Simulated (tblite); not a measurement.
# C3H11ClSi3: the cost of one run

The runs use tblite 0.8.0 and PySCF 2.14.0, with density-fitted response routines of our own; the level of theory stands in each step. All values are computed, except where a source is named. Atoms are numbered from 0 throughout.

## Step 1: Starting geometry

18 atoms, charge 0, multiplicity 1; geometry from: force field or distance geometry start.

Bonds of the start (Å): Si0–C1 1.84, C1–C2 1.50, C2–C3 1.51, C3–Si4 1.85, Si4–Si5 2.19, Si5–Cl6 2.11, Si4–C1 1.87, Si0–H7 1.46, Si0–H8 1.48, Si0–H9 1.49, C1–H10 1.11, C2–H11 1.12, C2–H12 1.11, C3–H13 1.12, C3–H14 1.10, Si4–H15 1.45, Si5–H16 1.48, Si5–H17 1.46.

## Step 2: Geometry optimisation with GFN2-xTB

What the job is given:

```
{"job": {"kind": "relax", "xc": "GFN2-xTB", "basis": "xTB"}, "charge": 0, "multiplicity": 1}
Si    -0.906100     1.707000    -0.431200
C     -0.511400     0.009000    -1.012000
C     -1.446300    -1.101600    -0.632900
C     -0.886100    -1.004300     0.766500
Si     0.778900    -0.922000    -0.028600
Si     2.333500     0.257600     0.961400
Cl     3.918200     0.509900    -0.409600
H     -1.012100     1.872700     1.020200
H      0.206200     2.583400    -0.853000
H     -2.123600     2.271800    -1.075300
H     -0.338400     0.002300    -2.106600
H     -1.118400    -2.074100    -1.069300
H     -2.533100    -0.895400    -0.720400
H     -1.055900    -1.931900     1.379300
H     -1.206800    -0.132200     1.358800
H      1.169000    -2.154400    -0.688200
H      2.887200    -0.537000     2.085500
H      1.836700     1.545100     1.443800
```

Run with:

```bash
$ OMP_NUM_THREADS=1 python probes_run.py task.json out
```

The driver reads the jobs from task.json and runs them one after another.

**Question.** How long does this first job take on 1 thread of Arm Neoverse N1, shared host, and how much memory does it need?

About 1.4 s, with a peak of 0.18 GiB.
